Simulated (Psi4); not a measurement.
**wB97X-D/aug-cc-pVDZ (sweep point 1) run of GeH2O (SMILES [O]=[GeH2])**

What is the energy change on altering one bond length of GeH2O at wB97X-D/aug-cc-pVDZ (sweep point 1)? 

The calculation is run with Psi4 1.11.

### Step 1. Starting point

GeH2O has 4 atoms, charge 0, and is taken as a singlet. As SMILES, `[O]=[GeH2]`. The shape comes from GFN2-xTB, which is rough for such elements, and wasn't checked as a minimum.

Bond lengths: O1–Ge2 1.574 Å, Ge2–H3 1.525 Å, Ge2–H4 1.525 Å. Angles: O1–Ge2–H3 124.2°, O1–Ge2–H4 124.2°, H3–Ge2–H4 111.5°.

### Step 2. A single-point energy at wB97X-D/aug-cc-pVDZ (sweep point 1)

Contents of input.dat:

```
memory 1.6 GB

molecule mol {
  O     -0.10835690    -1.77526541     2.46792563
  Ge    -0.00228657    -0.03889056     0.05410286
  H     -2.10175340     0.13294223    -1.91160915
  H      2.21239686     1.68123264    -0.61041933
  units au
  symmetry c1
}

set basis aug-cc-pVDZ
set puream true
set scf_type pk
set dft_radial_points 99
set dft_spherical_points 590

result, w = energy('wb97x-d', return_wfn=True)
```

The run is started by

```console
psi4 -i input.dat -o output.dat -n 1
```

output.dat (excerpt; [...] marks lines left out):

```text
[...]
  Running in c1 symmetry.
[...]
  Nuclear repulsion =  111.550659834256578
[...]
  Multiplicity = 1
[...]
  Nalpha       = 21
  Nbeta        = 21
[...]
    Number of basis functions: 77
[...]
   @RKS iter   1: -2152.82596930759246   -3.16418e+00   1.49229e-02 DIIS/ADIIS
[...]
   @RKS iter   8: -2153.38951015482962   -1.95877e-07   7.63681e-07 DIIS
[...]
    Orbital Energies [Eh]
    ---------------------
    Doubly Occupied:
       1A   -399.076267     2A    -50.027774     3A    -44.529124
       4A    -44.525454     5A    -44.524115     6A    -19.244503
       7A     -6.399347     8A     -4.569280     9A     -4.559390
      10A     -4.559057    11A     -1.382812    12A     -1.371257
      13A     -1.370746    14A     -1.370406    15A     -1.366595
      16A     -1.019516    17A     -0.637094    18A     -0.480214
      19A     -0.438813    20A     -0.399628    21A     -0.360307
[...]
  @RKS Final Energy: -2153.38951015482962
   => Energetics <=
    Nuclear Repulsion Energy =            111.5506598342565781
    One-Electron Energy =               -3220.3957225366880266
    Two-Electron Energy =                1021.0778042118889744
    DFT Exchange-Correlation Energy =     -65.6217876263601738
    Empirical Dispersion Energy =          -0.0004640379265427
    VV10 Nonlocal Energy =                  0.0000000000000000
    Total Energy =                      -2153.3895101548287130
[...]
 Multipole Moments:
 ------------------------------------------------------------------------------------
     Multipole            Electronic (a.u.)      Nuclear  (a.u.)        Total (a.u.)
 ------------------------------------------------------------------------------------
 L = 1.  Multiply by 2.5417464519 to convert [e a0] to [Debye]
 Dipole X            :          0.0656905           -0.0112925            0.0543981
 Dipole Y            :          1.0720621           -0.1816981            0.8903640
 Dipole Z            :         -1.4902641            0.2525175           -1.2377466
 Magnitude           :                                                    1.5256880
[...]
```

It took 8.4 s on 1 thread of AMD EPYC 9R45 (Zen 5), shared host; peak memory 1 GiB.

### Step 3. The distorted shape, same level

Contents of job.in:

```
memory 1600 mb

molecule molecule1 {
  0 1
  O      0.31153836    -1.80963197     2.86106992
  Ge     0.41760869    -0.07325712     0.44724715
  H     -2.10175340     0.13294223    -1.91160915
  H      2.63229212     1.64686608    -0.21727504
  units au
  symmetry c1
}

set basis aug-cc-pVDZ
set puream true
set scf_type pk
set dft_radial_points 99
set dft_spherical_points 590

e, wfn = energy("wb97x-d", return_wfn=True)
```

The run is started by

```console
psi4 job.in job.out -n 1
```

job.out (excerpt; [...] marks lines left out):

```text
[...]
  Running in c1 symmetry.
[...]
  Nuclear repulsion =  109.540634847923883
[...]
  Multiplicity = 1
[...]
  Nalpha       = 21
  Nbeta        = 21
[...]
    Number of basis functions: 77
[...]
   @RKS iter   1: -2152.77191246243547   -3.25050e+00   1.48971e-02 DIIS/ADIIS
[...]
   @RKS iter   8: -2153.37275658587441   -2.12308e-07   8.05383e-07 DIIS
[...]
    Orbital Energies [Eh]
    ---------------------
    Doubly Occupied:
       1A   -399.087785     2A    -50.037903     3A    -44.539161
       4A    -44.536041     5A    -44.534373     6A    -19.252281
       7A     -6.408111     8A     -4.577609     9A     -4.568473
      10A     -4.567614    11A     -1.390918    12A     -1.379469
      13A     -1.379055    14A     -1.378609    15A     -1.374023
      16A     -1.025920    17A     -0.623379    18A     -0.465897
      19A     -0.437821    20A     -0.405376    21A     -0.362716
[...]
  @RKS Final Energy: -2153.37275658587441
   => Energetics <=
    Nuclear Repulsion Energy =            109.5406348479238829
    One-Electron Energy =               -3216.1317219506026959
    Two-Electron Energy =                1018.7942411575529604
    DFT Exchange-Correlation Energy =     -65.5755027921671712
    Empirical Dispersion Energy =          -0.0004078485809931
    VV10 Nonlocal Energy =                  0.0000000000000000
    Total Energy =                      -2153.3727565858739581
[...]
 Multipole Moments:
 ------------------------------------------------------------------------------------
     Multipole            Electronic (a.u.)      Nuclear  (a.u.)        Total (a.u.)
 ------------------------------------------------------------------------------------
 L = 1.  Multiply by 2.5417464519 to convert [e a0] to [Debye]
 Dipole X            :          0.4505728           -0.2378530            0.2127198
 Dipole Y            :          1.0506887           -0.1631551            0.8875335
 Dipole Z            :         -1.1444825            0.0403909           -1.1040917
 Magnitude           :                                                    1.4324747
[...]
```

Wall time 8.4 s (1 thread of AMD EPYC 9R45 (Zen 5), shared host); peak memory 1 GiB.

### Step 4. Summary of results

Level: wB97X-D/aug-cc-pVDZ (sweep point 1).

| quantity | value |
| --- | --- |
| first shape: total energy | -2153.38951 Eh |
| first shape: dipole moment | 3.88 D |
| first shape: HOMO energy | -9.80 eV |
| first shape: LUMO energy | -0.59 eV |
| first shape: HOMO–LUMO gap | 9.21 eV |
| first shape: dispersion energy | -1.22 kJ/mol |
| distorted shape: total energy | -2153.37276 Eh |
| distorted shape: dipole moment | 3.64 D |
| distorted shape: HOMO energy | -9.87 eV |
| distorted shape: LUMO energy | -0.65 eV |
| distorted shape: HOMO–LUMO gap | 9.22 eV |
| distorted shape: dispersion energy | -1.07 kJ/mol |
| energy change with the Ge2–H3 bond stretched from 1.525 to 1.830 Å | 0.456 eV |

In words: With the Ge2–H3 bond stretched from 1.525 to 1.830 Å the energy rises by 0.46 eV (10.5 kcal/mol). The first shape isn't relaxed at this level, so the change isn't measured from a minimum.
